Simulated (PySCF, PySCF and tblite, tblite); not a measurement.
**C7H7OS+: a path driven as rotation about a bond, and NMR exchange**

How fast is rotation about a bond in C7H7OS+ (`C[C@@H](C#[O+])c1cccs1`), and when do the exchanging lines merge?

Programs: PySCF 2.14.0 with density-fitted response routines of our own, and tblite 0.8.0. All values are computed, except where a source is named. Atoms count from 0 throughout.

## Step 1: The molecule as given

16 atoms, charge 1, multiplicity 1; geometry from: force field or distance geometry start.

Bonds of the start (Å): C0–C1 1.53, C0–H10 1.11, C0–H11 1.11, C0–H9 1.12, C1–C2 1.46, C1–C4 1.51, C1–H12 1.09, C2–O3 1.14, C4–C5 1.39, C4–S8 1.68, C5–C6 1.41, C5–H13 1.08, C6–C7 1.40, C6–H14 1.07, C7–H15 1.08, C7–S8 1.68.

## Step 2: GFN2-xTB relaxation, start minimum

The job: settings as JSON, then the geometry in Å.

```
{"job": {"xc": "GFN2-xTB", "basis": "xTB", "kind": "relax"}, "charge": 1, "multiplicity": 1}
C     -1.957900    -0.919200     0.425700
C     -1.276800     0.250500    -0.293300
C     -1.789600     1.525500     0.205000
O     -2.204000     2.521800     0.565600
C      0.213400     0.185500    -0.063900
C      1.156400    -0.089300    -1.053300
C      2.473800    -0.109700    -0.565000
C      2.571900     0.140700     0.806200
S      1.018900     0.381600     1.400700
H     -3.063400    -0.889600     0.230500
H     -1.806000    -0.867300     1.523400
H     -1.573200    -1.886500     0.051400
H     -1.497800     0.177600    -1.360700
H      0.918300    -0.271500    -2.091000
H      3.330700    -0.302400    -1.183800
H      3.477600     0.161300     1.391000
```

Started as:

```console
OMP_NUM_THREADS=1 python ens_run.py task.json out
```

The driver reads the study from task.json and runs its stages one after another.

Log:

```text
step      E/eV     max force
  0    -689.69280    2.767
  1    -689.93023    3.153
  2    -689.88562    4.573
  3    -690.01284    0.610
  4    -690.03112    0.632
  5    -690.05336    0.647
  6    -690.05999    0.197
  7    -690.06388    0.182
  8    -690.06927    0.292
  9    -690.07466    0.272
 10    -690.08006    0.211
 11    -690.08515    0.222
 12    -690.09094    0.247
 13    -690.09730    0.240
 14    -690.10305    0.228
 15    -690.10781    0.207
 16    -690.11200    0.172
 17    -690.11584    0.258
 18    -690.12001    0.238
 19    -690.12394    0.157
 20    -690.12738    0.128
 21    -690.13024    0.153
 22    -690.13311    0.196
 23    -690.13628    0.262
 24    -690.14011    0.188
 25    -690.14450    0.176
 26    -690.14870    0.206
 27    -690.15298    0.216
 28    -690.15885    0.240
 29    -690.16408    0.171
 30    -690.16717    0.129
 31    -690.16870    0.112
 32    -690.16993    0.156
 33    -690.17129    0.129
 34    -690.17389    0.223
 35    -690.17586    0.291
 36    -690.17889    0.291
 37    -690.18249    0.197
 38    -690.18715    0.147
 39    -690.19217    0.221
 40    -690.19772    0.237
 41    -690.20403    0.282
 42    -690.20964    0.165
 43    -690.21111    0.585
 44    -690.21714    0.142
 45    -690.21990    0.219
 46    -690.22334    0.216
 47    -690.22568    0.128
 48    -690.22899    0.160
 49    -690.23154    0.197
 50    -690.23374    0.124
 51    -690.23540    0.095
 52    -690.23718    0.109
 53    -690.23918    0.106
 54    -690.24099    0.140
 55    -690.24255    0.109
 56    -690.24400    0.175
 57    -690.24537    0.193
 58    -690.24709    0.165
 59    -690.24851    0.103
 60    -690.24972    0.086
 61    -690.25085    0.096
 62    -690.25200    0.106
 63    -690.25311    0.116
 64    -690.25405    0.068
 65    -690.25479    0.065
 66    -690.25546    0.095
 67    -690.25600    0.053
 68    -690.25632    0.040
 69    -690.25655    0.067
 70    -690.25679    0.063
 71    -690.25700    0.044
 72    -690.25710    0.024
 73    -690.25718    0.024
 74    -690.25725    0.026
 75    -690.25732    0.021
 76    -690.25738    0.019
 77    -690.25744    0.017
 78    -690.25752    0.025
 79    -690.25760    0.024
 80    -690.25766    0.019
 81    -690.25770    0.018
 82    -690.25773    0.018
 83    -690.25779    0.027
 84    -690.25787    0.036
 85    -690.25796    0.036
 86    -690.25805    0.026
 87    -690.25814    0.025
 88    -690.25824    0.029
 89    -690.25835    0.025
 90    -690.25845    0.023
 91    -690.25853    0.024
 92    -690.25860    0.021
 93    -690.25865    0.020
 94    -690.25868    0.012
 95    -690.25870    0.010
 96    -690.25871    0.009
 97    -690.25872    0.008
 98    -690.25873    0.008
 99    -690.25874    0.007
100    -690.25874    0.008
101    -690.25875    0.009
102    -690.25876    0.007
103    -690.25877    0.006
104    -690.25878    0.006
105    -690.25879    0.008
106    -690.25880    0.011
107    -690.25881    0.013
108    -690.25884    0.015
109    -690.25886    0.015
110    -690.25888    0.009
111    -690.25889    0.007
112    -690.25889    0.005
113    -690.25890    0.004
114    -690.25890    0.003
115    -690.25890    0.003
```

Relaxing gained 0.566 eV and moved the atoms by 0.52 Å on average (rms).

## Step 3: Relaxed scan, rotation

The job: settings as JSON, then the geometry in Å.

```
{"job": {"xc": "GFN2-xTB", "basis": "xTB", "coordinate": [["t", [5, 4, 1, 0], 0.16666666666666666], ["t", [5, 4, 1, 2], 0.16666666666666666], ["t", [5, 4, 1, 12], 0.16666666666666666], ["t", [8, 4, 1, 0], 0.16666666666666666], ["t", [8, 4, 1, 2], 0.16666666666666666], ["t", [8, 4, 1, 12], 0.16666666666666666]], "kind": "drive"}, "charge": 1, "multiplicity": 1}
C     -2.145791    -0.936484     0.612031
C     -1.348723    -0.092068    -0.376760
C     -1.245258     1.281993    -0.131868
O     -1.197730     2.396156     0.096145
C      0.157478     0.045285    -0.139563
C      1.143895     0.264545    -1.096401
C      2.424759     0.244825    -0.548452
C      2.419387     0.018332     0.805561
S      0.863001    -0.179622     1.449007
H     -3.208846    -0.838021     0.408295
H     -1.954031    -0.635659     1.638334
H     -1.861208    -1.978401     0.491017
H     -1.589952    -0.342476    -1.412984
H      0.938573     0.419976    -2.140945
H      3.324292     0.385533    -1.119203
H      3.272556    -0.044969     1.454376
```

Log:

```text
point  coordinate     E/eV
  0     13.300     -690.22881
  1     28.100     -690.16761
  2     43.000     -690.08324
  3     58.200     -690.00087
  4     73.700     -689.96154
  5     88.900     -689.96528
  6    104.000     -689.98480
  7    119.400     -690.03203
  8    134.500     -690.10547
  9    149.300     -690.17710
 10    164.100     -690.22291
 11    178.700     -690.23320
```

The highest point is number 4, 6.2 kcal/mol above the first.

## Step 4: Nudged elastic band, leg 1

The job, as its differences from that of step 3:

```diff
@@ -1,2 +1,2 @@
-{"job": {"xc": "GFN2-xTB", "basis": "xTB", "coordinate": [["t", [5, 4, 1, 0], 0.16666666666666666], ["t", [5, 4, 1, 2], 0.16666666666666666], ["t", [5, 4, 1, 12], 0.16666666666666666], ["t", [8, 4, 1, 0], 0.16666666666666666], ["t", [8, 4, 1, 2], 0.16666666666666666], ["t", [8, 4, 1, 12], 0.16666666666666666]], "kind": "drive"}, "charge": 1, "multiplicity": 1}
+{"job": {"xc": "GFN2-xTB", "basis": "xTB", "kind": "neb"}, "charge": 1, "multiplicity": 1}
 C     -2.145791    -0.936484     0.612031
```

Log:

```text
image   E - E0 / eV
  0       0.0000
  1       0.1097
  2       0.2764
  3       0.2916
  4       0.2173
  5       0.0768
  6       0.0226
```

The highest point is number 3, 6.7 kcal/mol above the first.

## Step 5: Saddle search, leg 1

The job: settings as JSON, then the geometry in Å.

```
{"job": {"xc": "GFN2-xTB", "basis": "xTB", "kind": "saddle"}, "charge": 1, "multiplicity": 1}
C     -2.009883    -0.435130     0.898483
C     -1.231727    -0.264364    -0.443201
C     -1.739272     0.856373    -1.077220
O     -2.159307     1.794519    -1.523104
C      0.275016    -0.178431    -0.233830
C      1.142507     0.832979    -0.528066
C      2.461505     0.518409    -0.140170
C      2.567779    -0.716319     0.417727
S      1.073471    -1.540804     0.488607
H     -3.084336    -0.450467     0.736995
H     -1.757926     0.359044     1.595527
H     -1.708282    -1.386719     1.328935
H     -1.439334    -1.148429    -1.070504
H      0.870237     1.768175    -0.983966
H      3.294375     1.182835    -0.275439
H      3.445176    -1.191671     0.809225
```

Log:

```text
step      E/eV     max force
  0    -689.96728   0.0673
  1    -689.96410   0.0783
  2    -689.96087   0.1275
  3    -689.95985   0.1183
  4    -689.96049   0.1969
  5    -689.96058   0.0423
  6    -689.96062   0.0014
lowest wavenumbers (cm-1): -43.5 88.5 124.0 149.6 190.8 243.7
```

Point group C1; 1 imaginary mode, 44i cm⁻¹, carried by S8, C0, O3, C5. Steps downhill from it reached both ends.

## Step 6: Shieldings, start: PBE0/pcSseg-1 in acetone

The job: settings as JSON, then the geometry in Å.

```
{"job": {"kind": "nmr", "xc": "PBE0", "basis": "pcSseg-1", "solvent": "acetone", "pop": false}, "charge": 1, "multiplicity": 1}
C     -2.145791    -0.936484     0.612031
C     -1.348723    -0.092068    -0.376760
C     -1.245258     1.281993    -0.131868
O     -1.197730     2.396156     0.096145
C      0.157478     0.045285    -0.139563
C      1.143895     0.264545    -1.096401
C      2.424759     0.244825    -0.548452
C      2.419387     0.018332     0.805561
S      0.863001    -0.179622     1.449007
H     -3.208846    -0.838021     0.408295
H     -1.954031    -0.635659     1.638334
H     -1.861208    -1.978401     0.491017
H     -1.589952    -0.342476    -1.412984
H      0.938573     0.419976    -2.140945
H      3.324292     0.385533    -1.119203
H      3.272556    -0.044969     1.454376
```

Log:

```text
coarse grid: 14656 points
cycle   1  E = -743.3365049090  dE =  2.037e+00  |g| = 7.639e-01  |ddm| = 3.986e+00
cycle   2  E = -742.8762338431  dE =  4.603e-01  |g| = 1.748e+00  |ddm| = 1.803e+00
cycle   3  E = -743.4607801778  dE = -5.845e-01  |g| = 1.593e-01  |ddm| = 1.137e+00
cycle   4  E = -743.4657789515  dE = -4.999e-03  |g| = 7.672e-02  |ddm| = 2.101e-01
cycle   5  E = -743.4670681633  dE = -1.289e-03  |g| = 1.931e-02  |ddm| = 8.004e-02
cycle   6  E = -743.4671627306  dE = -9.457e-05  |g| = 4.036e-03  |ddm| = 2.218e-02
cycle   7  E = -743.4671661737  dE = -3.443e-06  |g| = 1.613e-03  |ddm| = 4.533e-03
final grid: 139016 points
cycle   8  E = -743.5345280188  dE = -7.888e-06  |g| = 1.539e-02  |ddm| = 4.176e-02
cycle   9  E = -743.5343905079  dE =  1.375e-04  |g| = 3.047e-02  |ddm| = 3.303e-02
cycle  10  E = -743.5345778675  dE = -1.874e-04  |g| = 3.244e-03  |ddm| = 2.106e-02
cycle  11  E = -743.5345801094  dE = -2.242e-06  |g| = 3.799e-04  |ddm| = 2.741e-03
cycle  12  E = -743.5345801442  dE = -3.481e-08  |g| = 1.613e-04  |ddm| = 6.081e-04
cycle  13  E = -743.5345801507  dE = -6.461e-09  |g| = 4.388e-05  |ddm| = 1.917e-04
cycle  14  E = -743.5345801511  dE = -4.277e-10  |g| = 1.502e-05  |ddm| = 4.606e-05
converged SCF energy = -743.5345801511

GIAO shielding tensors (ppm)
atom      isotropic    diamagn.    paramagn.     s11        s22        s33       span
  0 C      168.299     244.476     -76.177    149.472    167.458    187.967     38.495
  1 C      157.621     249.952     -92.331    149.761    159.107    163.996     14.235
  2 C        7.525     260.454    -252.929   -111.508    -32.142    166.225    277.733
  3 O     -122.131     398.401    -520.532   -248.775   -206.974     89.356    338.131
  4 C       65.166     268.167    -203.001     -5.122     88.382    112.238    117.360
  5 C       27.842     249.300    -221.459    -60.144     -3.395    147.064    207.208
  6 C       47.055     254.552    -207.497    -27.480     18.393    150.254    177.734
  7 C       22.783     262.775    -239.991    -74.449     -1.122    143.922    218.371
  8 S      223.777    1057.774    -833.997     56.775    198.550    416.006    359.230
  9 H       29.133      25.023       4.109     23.855     26.212     37.332     13.477
 10 H       29.271      27.981       1.289     23.976     29.206     34.630     10.654
 11 H       29.191      27.750       1.441     25.208     26.776     35.590     10.382
 12 H       25.555      28.225      -2.670     19.692     24.543     32.430     12.738
 13 H       23.059      31.217      -8.158     20.414     21.481     27.281      6.867
 14 H       23.693      29.560      -5.867     20.619     24.446     26.013      5.394
 15 H       22.771      29.826      -7.056     20.321     21.761     26.230      5.909
```

It took 29 s on 1 thread of Arm Neoverse V1, shared host; peak memory 0.96 GiB.

This run: HOMO -8.05 eV, LUMO -2.82 eV.

## Step 7: Shieldings, saddle of leg 1: PBE0/pcSseg-1 in acetone

The job: settings as JSON, then the geometry in Å.

```
{"job": {"kind": "nmr", "xc": "PBE0", "basis": "pcSseg-1", "solvent": "acetone", "pop": false}, "charge": 1, "multiplicity": 1}
C     -2.029286    -0.516844     0.870590
C     -1.232111    -0.225741    -0.436739
C     -1.726799     0.954206    -0.965753
O     -2.136633     1.929348    -1.335229
C      0.272613    -0.148544    -0.198568
C      1.165689     0.789353    -0.628202
C      2.479725     0.489604    -0.212751
C      2.554400    -0.657685     0.511495
S      1.035135    -1.413151     0.713736
H     -3.099462    -0.549639     0.685228
H     -1.813160     0.232388     1.627175
H     -1.708779    -1.487725     1.240005
H     -1.431006    -1.040836    -1.154209
H      0.915865     1.654258    -1.216486
H      3.329873     1.104022    -0.442977
H      3.423937    -1.113015     0.942684
```

Log:

```text
coarse grid: 14656 points
cycle   1  E = -743.3472954956  dE =  1.991e+00  |g| = 7.252e-01  |ddm| = 4.029e+00
cycle   2  E = -742.9729260406  dE =  3.744e-01  |g| = 1.604e+00  |ddm| = 1.500e+00
cycle   3  E = -743.4634074153  dE = -4.905e-01  |g| = 1.759e-01  |ddm| = 9.179e-01
cycle   4  E = -743.4698110501  dE = -6.404e-03  |g| = 5.479e-02  |ddm| = 1.726e-01
cycle   5  E = -743.4704030609  dE = -5.920e-04  |g| = 1.950e-02  |ddm| = 6.304e-02
cycle   6  E = -743.4705003385  dE = -9.728e-05  |g| = 4.337e-03  |ddm| = 2.315e-02
cycle   7  E = -743.4705043869  dE = -4.048e-06  |g| = 1.512e-03  |ddm| = 4.618e-03
final grid: 139016 points
cycle   8  E = -743.5389927355  dE = -6.026e-06  |g| = 1.593e-02  |ddm| = 3.644e-02
cycle   9  E = -743.5388546819  dE =  1.381e-04  |g| = 3.124e-02  |ddm| = 3.043e-02
cycle  10  E = -743.5390442555  dE = -1.896e-04  |g| = 3.678e-03  |ddm| = 1.908e-02
cycle  11  E = -743.5390471820  dE = -2.926e-06  |g| = 2.542e-04  |ddm| = 2.911e-03
cycle  12  E = -743.5390471954  dE = -1.347e-08  |g| = 1.365e-04  |ddm| = 4.333e-04
cycle  13  E = -743.5390472000  dE = -4.546e-09  |g| = 3.714e-05  |ddm| = 1.619e-04
cycle  14  E = -743.5390472003  dE = -2.944e-10  |g| = 1.468e-05  |ddm| = 4.064e-05
converged SCF energy = -743.5390472003

GIAO shielding tensors (ppm)
atom      isotropic    diamagn.    paramagn.     s11        s22        s33       span
  0 C      160.433     246.464     -86.030    137.546    158.129    185.625     48.080
  1 C      163.878     248.870     -84.992    145.257    160.859    185.518     40.260
  2 C       21.748     265.379    -243.632   -109.776    -98.411    273.429    383.204
  3 O      -18.091     397.709    -415.800   -201.278   -173.952    320.956    522.234
  4 C       50.809     265.737    -214.928    -31.474     63.451    120.450    151.924
  5 C       54.043     251.083    -197.040    -24.068     36.081    150.116    174.184
  6 C       53.672     253.798    -200.126    -26.452     37.590    149.879    176.331
  7 C       47.472     262.359    -214.887    -46.488     43.235    145.670    192.158
  8 S      259.385    1057.433    -798.048    102.465    281.611    394.078    291.613
  9 H       29.082      25.560       3.521     23.896     26.450     36.899     13.002
 10 H       29.114      28.629       0.485     25.983     27.092     34.265      8.282
 11 H       28.725      28.115       0.609     22.596     28.902     34.675     12.079
 12 H       25.386      25.846      -0.460     21.286     23.573     31.298     10.012
 13 H       24.043      32.479      -8.436     20.465     23.808     27.857      7.392
 14 H       24.181      29.808      -5.626     20.777     24.505     27.261      6.483
 15 H       23.784      30.018      -6.235     20.623     23.813     26.916      6.293
```

Wall time 28 s (1 thread of Arm Neoverse V1, shared host); peak memory 0.97 GiB.

This run: HOMO -7.54 eV, LUMO -3.21 eV.

## Step 8: Shieldings, end: PBE0/pcSseg-1 in acetone

The job: settings as JSON, then the geometry in Å.

```
{"job": {"kind": "nmr", "xc": "PBE0", "basis": "pcSseg-1", "solvent": "acetone", "pop": false}, "charge": 1, "multiplicity": 1}
C     -2.136250     0.065248     0.926311
C     -1.320884    -0.564632    -0.201842
C     -1.207274     0.143571    -1.402713
O     -1.124174     0.750264    -2.360287
C      0.192633    -0.336908    -0.211214
C      0.903654     0.729377     0.324551
C      2.282440     0.557122     0.205150
C      2.620640    -0.616226    -0.420437
S      1.275126    -1.544926    -0.875138
H     -3.193002    -0.132553     0.767641
H     -1.986708     1.139032     0.981968
H     -1.832337    -0.383830     1.868127
H     -1.579547    -1.617695    -0.339235
H      0.448161     1.583378     0.792726
H      3.008189     1.262802     0.565714
H      3.609887    -0.976111    -0.631588
```

Log:

```text
coarse grid: 14656 points
cycle   1  E = -743.3369224517  dE =  2.023e+00  |g| = 7.624e-01  |ddm| = 3.993e+00
cycle   2  E = -742.8814426668  dE =  4.555e-01  |g| = 1.740e+00  |ddm| = 1.769e+00
cycle   3  E = -743.4610933729  dE = -5.797e-01  |g| = 1.624e-01  |ddm| = 1.108e+00
cycle   4  E = -743.4663435701  dE = -5.250e-03  |g| = 7.638e-02  |ddm| = 2.109e-01
cycle   5  E = -743.4676199375  dE = -1.276e-03  |g| = 1.886e-02  |ddm| = 7.877e-02
cycle   6  E = -743.4677109080  dE = -9.097e-05  |g| = 3.821e-03  |ddm| = 2.137e-02
cycle   7  E = -743.4677139570  dE = -3.049e-06  |g| = 1.572e-03  |ddm| = 4.103e-03
final grid: 139016 points
cycle   8  E = -743.5358599712  dE = -1.010e-05  |g| = 1.523e-02  |ddm| = 4.183e-02
cycle   9  E = -743.5357261003  dE =  1.339e-04  |g| = 3.001e-02  |ddm| = 3.261e-02
cycle  10  E = -743.5359091410  dE = -1.830e-04  |g| = 3.294e-03  |ddm| = 2.082e-02
cycle  11  E = -743.5359114247  dE = -2.284e-06  |g| = 3.764e-04  |ddm| = 2.729e-03
cycle  12  E = -743.5359114578  dE = -3.311e-08  |g| = 1.690e-04  |ddm| = 5.938e-04
cycle  13  E = -743.5359114651  dE = -7.293e-09  |g| = 4.297e-05  |ddm| = 1.970e-04
cycle  14  E = -743.5359114655  dE = -3.979e-10  |g| = 1.598e-05  |ddm| = 4.610e-05
converged SCF energy = -743.5359114655

GIAO shielding tensors (ppm)
atom      isotropic    diamagn.    paramagn.     s11        s22        s33       span
  0 C      168.933     244.627     -75.694    148.485    168.989    189.324     40.839
  1 C      158.543     250.800     -92.257    147.102    161.484    167.042     19.939
  2 C        8.267     260.774    -252.507   -110.910    -39.475    175.186    286.096
  3 O     -111.330     398.337    -509.667   -241.769   -163.862     71.641    313.410
  4 C       64.687     267.477    -202.790     -4.337     89.292    109.106    113.443
  5 C       31.576     250.636    -219.060    -58.101     -4.802    157.631    215.731
  6 C       46.608     253.831    -207.223    -28.417     18.073    150.170    178.587
  7 C       25.525     263.082    -237.557    -67.936      2.450    142.060    209.996
  8 S      212.181    1057.212    -845.032     44.013    217.156    375.373    331.360
  9 H       29.150      25.178       3.972     23.955     26.331     37.165     13.209
 10 H       28.940      28.466       0.474     24.079     27.693     35.049     10.970
 11 H       29.266      28.137       1.129     25.079     27.039     35.682     10.603
 12 H       25.771      27.723      -1.952     19.330     26.186     31.797     12.467
 13 H       23.105      32.035      -8.930     19.842     21.608     27.865      8.023
 14 H       23.667      29.966      -6.299     20.580     24.573     25.848      5.268
 15 H       22.950      29.531      -6.581     20.472     22.117     26.261      5.788
```

Run time: 29 s. Hardware: 1 thread of Arm Neoverse V1, shared host; peak memory 1 GiB.

Key values: HOMO -8.01 eV, LUMO -2.83 eV.

(Continued in part 2 of 2.)
